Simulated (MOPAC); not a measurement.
# C5H3NO (2-furonitrile): RM1

Aim: the vertical ionisation energy of C5H3NO (2-furonitrile) at RM1, from 2 runs. 

The calculation is run with MOPAC 23.2.5.

1 further run of the same task is left out (set aside as unsound or not needed).

## (1) Starting point

The species is C5H3NO (10 atoms), meant as a singlet with charge 0. As SMILES, `N#Cc1ccco1`. The shape was relaxed beforehand at RM1.

Bond lengths: N1–C2 1.156 Å, C2–C3 1.407 Å, C3–C4 1.375 Å, C4–C5 1.435 Å, C5–C6 1.374 Å, C3–O7 1.376 Å, C6–O7 1.368 Å, C4–H8 1.082 Å, C5–H9 1.082 Å, C6–H10 1.084 Å. Some angles: N1–C2–C3 179.1°, C2–C3–C4 132.5°, C2–C3–O7 116.5°, C4–C3–O7 111.0°, C3–C4–C5 105.7°, C4–C5–C6 106.3°, C5–C6–O7 110.9°, C3–O7–C6 106.1°, C3–C4–H8 127.8°, C5–C4–H8 126.5°.

## (2) Vibrational wavenumbers at RM1

Input file c5h3no.mop:

```
SINGLET THERMO(200,600,200) FORCE RM1 AUX(PRECISION=9) THREADS=1
C5H3NO

N      1.159003 +1    -3.119661 +1     0.645345 +1
C      0.784945 +1    -2.049250 +1     0.421021 +1
C      0.308876 +1    -0.752922 +1     0.150073 +1
C     -0.958477 +1    -0.226861 +1     0.070395 +1
C     -0.782887 +1     1.163347 +1    -0.239284 +1
C      0.572855 +1     1.371826 +1    -0.323177 +1
O      1.259658 +1     0.212561 +1    -0.088365 +1
H     -1.899995 +1    -0.741952 +1     0.209729 +1
H     -1.573437 +1     1.888791 +1    -0.375986 +1
H      1.191330 +1     2.237491 +1    -0.530461 +1
```

Launch:

```console
$ mopac c5h3no.mop
```

c5h3no.out:

```text
MOPAC v23.2.5
RM1 CALCULATION RESULTS
[...]
           Empirical Formula: C5 H3 N O  =    10 atoms
      MOLECULAR POINT GROUP   :   Cs
[...]
 DIPOLE           X         Y         Z       TOTAL
 POINT-CHG.     3.123     0.415    -0.001     3.150
 HYBRID         0.619     0.067    -0.000     0.622
 SUM            3.742     0.482    -0.001     3.772
          GRADIENT NORM =   0.01988
[...]
          ZERO POINT ENERGY      44.163 KCAL/MOL
[...]
 FREQUENCY           168.07         C  3 -- C  5         +15.4% (184.4%)      0.0%
[...]
 FREQUENCY           193.29         C  3 -- C  6         +13.4% (288.5%)      0.1%
[...]
 FREQUENCY          2466.25         N  1 -- C  2         +65.2% ( 97.5%)    100.0%
[...]
 FREQUENCY          3122.22         C  6 -- H 10         +91.5% ( 99.0%)    100.0%
[...]
 FREQUENCY          3159.98         C  4 -- H  8         +74.1% ( 88.1%)    100.0%
[...]
 FREQUENCY          3170.87         C  5 -- H  9         +72.0% ( 87.1%)    100.0%
[...]
   TEMP. (K)   PARTITION FUNCTION   H.O.F.    ENTHALPY  HEAT CAPACITY ENTROPY
                                   KCAL/MOL   CAL/MOLE    CAL/K/MOL  CAL/K/MOL
 298.00  VIB.     0.4531D+01                  1519.2395    12.6622     8.1006
         ROT.     0.1567D+06                   888.2803     2.9808    26.7524
         INT.     0.7102D+06                  2407.5198    15.6430    34.8530
         TRA.     0.8682D+27                  1480.4672     4.9680    39.5022
         TOT.                       29.217    3887.9870    20.6110    74.3552
 200.00  VIB.     0.2103D+01                   554.1627     7.0843     4.2476
         ROT.     0.8618D+05                   596.1613     2.9808    25.5637
[...]
           FORCE CONSTANT IN CARTESIAN COORDINATES (Millidynes/A)
    ATOM   CHEMICAL       X               Y               Z
   NUMBER   SYMBOL  FORCE CONSTANT  FORCE CONSTANT  FORCE CONSTANT
      1       N       21.077137        0.389751        0.392391
      2       C       27.892255        2.160717        1.596683
      3       C       16.498685       11.437550        2.050622
      4       C        9.488745       14.286855        2.101919
      5       C       12.289076       11.506432        2.099788
      6       C       11.516795       13.868927        2.012254
      7       O       10.675496       10.417673        0.982476
      8       H        0.862297        5.349215        0.364514
      9       H        4.460372        1.774072        0.359806
     10       H        2.291843        3.740884        0.326319
[...]
 * JOB ENDED NORMALLY *
[...]
```

Run time: 0.18 s. Hardware: 1 thread of Arm Neoverse V1, shared host.

## (3) The doublet cation: the energy at RM1

Input file run.mop:

```
RM1 CHARGE=1 1SCF UHF DOUBLET DISP THREADS=1 AUX(PRECISION=6)
C5H3NO

N 1.159003 1 -3.119661 1 0.645345 1
C 0.784945 1 -2.049250 1 0.421021 1
C 0.308876 1 -0.752922 1 0.150073 1
C -0.958477 1 -0.226861 1 0.070395 1
C -0.782887 1 1.163347 1 -0.239284 1
C 0.572855 1 1.371826 1 -0.323177 1
O 1.259658 1 0.212561 1 -0.088365 1
H -1.899995 1 -0.741952 1 0.209729 1
H -1.573437 1 1.888791 1 -0.375986 1
H 1.191330 1 2.237491 1 -0.530461 1
```

Launch:

```console
$ mopac run.mop
```

run.out:

```text
MOPAC v23.2.5
RM1 CALCULATION RESULTS
[...]
           Empirical Formula: C5 H3 N O  =    10 atoms
      MOLECULAR POINT GROUP   :   Cs
[...]
     SCF FIELD WAS ACHIEVED
[...]
                              SUM =        245.51103 KCAL/MOL = FINAL HEAT OF FORMATION
          TOTAL ENERGY            =      -1183.01378 EV
          ELECTRONIC ENERGY       =      -4148.66298 EV
          CORE-CORE REPULSION     =       2965.64920 EV
          COSMO AREA              =        126.72 SQUARE ANGSTROMS
          COSMO VOLUME            =        113.06 CUBIC ANGSTROMS
          IONIZATION POTENTIAL    =         16.585483 EV
          ALPHA SOMO LUMO (EV)    =        -16.585 -6.900
          BETA  SOMO LUMO (EV)    =        -17.125 -8.979
          NO. OF ALPHA ELECTRONS  =         17
          NO. OF BETA  ELECTRONS  =         16
          MOLECULAR WEIGHT        =         93.0848         POINT GROUP:  Cs
[...]
                             CARTESIAN COORDINATES
   1    N        1.159003000    -3.119661000     0.645345000
   2    C        0.784945000    -2.049250000     0.421021000
   3    C        0.308876000    -0.752922000     0.150073000
   4    C       -0.958477000    -0.226861000     0.070395000
   5    C       -0.782887000     1.163347000    -0.239284000
   6    C        0.572855000     1.371826000    -0.323177000
   7    O        1.259658000     0.212561000    -0.088365000
   8    H       -1.899995000    -0.741952000     0.209729000
   9    H       -1.573437000     1.888791000    -0.375986000
  10    H        1.191330000     2.237491000    -0.530461000
           Empirical Formula: C5 H3 N O  =    10 atoms
[...]
              NET ATOMIC CHARGES AND DIPOLE CONTRIBUTIONS
  ATOM NO.   TYPE          CHARGE      No. of ELECS.   s-Pop       p-Pop
    1          N           0.097724        4.9023     1.84920     3.05308
    2          C          -0.054446        4.0544     1.17932     2.87513
    3          C           0.306790        3.6932     1.17740     2.51581
    4          C          -0.058110        4.0581     1.21179     2.84632
    5          C          -0.100969        4.1010     1.21599     2.88498
    6          C           0.219926        3.7801     1.24670     2.53338
    7          O          -0.078579        6.0786     1.87087     4.20771
    8          H           0.219247        0.7808     0.78075
    9          H           0.218176        0.7818     0.78182
   10          H           0.230241        0.7698     0.76976
 DIPOLE           X         Y         Z       TOTAL
 POINT-CHG.    -2.474     4.712    -0.964     5.408
 HYBRID        -0.209     0.586    -0.123     0.634
 SUM           -2.683     5.297    -1.086     6.037
[...]
                    (S**2)  =    0.795827
[...]
 * JOB ENDED NORMALLY *
[...]
```

It took 0.04 s on 1 thread of Arm Neoverse V1, shared host.

## (4) Summary of results

At RM1:

| quantity | value |
| --- | --- |
| run 2, RM1: heat of formation | 29.2 kcal/mol |
| run 2, RM1: lowest harmonic wavenumber | 168 cm⁻¹ |
| run 2, RM1: highest harmonic wavenumber | 3171 cm⁻¹ |
| run 2, RM1: zero-point energy | 184.8 kJ/mol |
| doublet cation: total energy | -43.47495 Eh |
| doublet cation: HOMO energy (over α and β) | -16.59 eV |
| doublet cation: LUMO energy (over α and β) | -8.98 eV |
| doublet cation: heat of formation | 245.5 kcal/mol |
| doublet cation: ⟨S²⟩ | 0.796 |
| vertical ionisation energy (to the doublet cation) | 9.379 eV |

**Reading.** Removing an electron at fixed nuclei costs 9.38 eV (905 kJ/mol). All 24 modes (run 2, RM1) are real, so the shape is a minimum at this level.
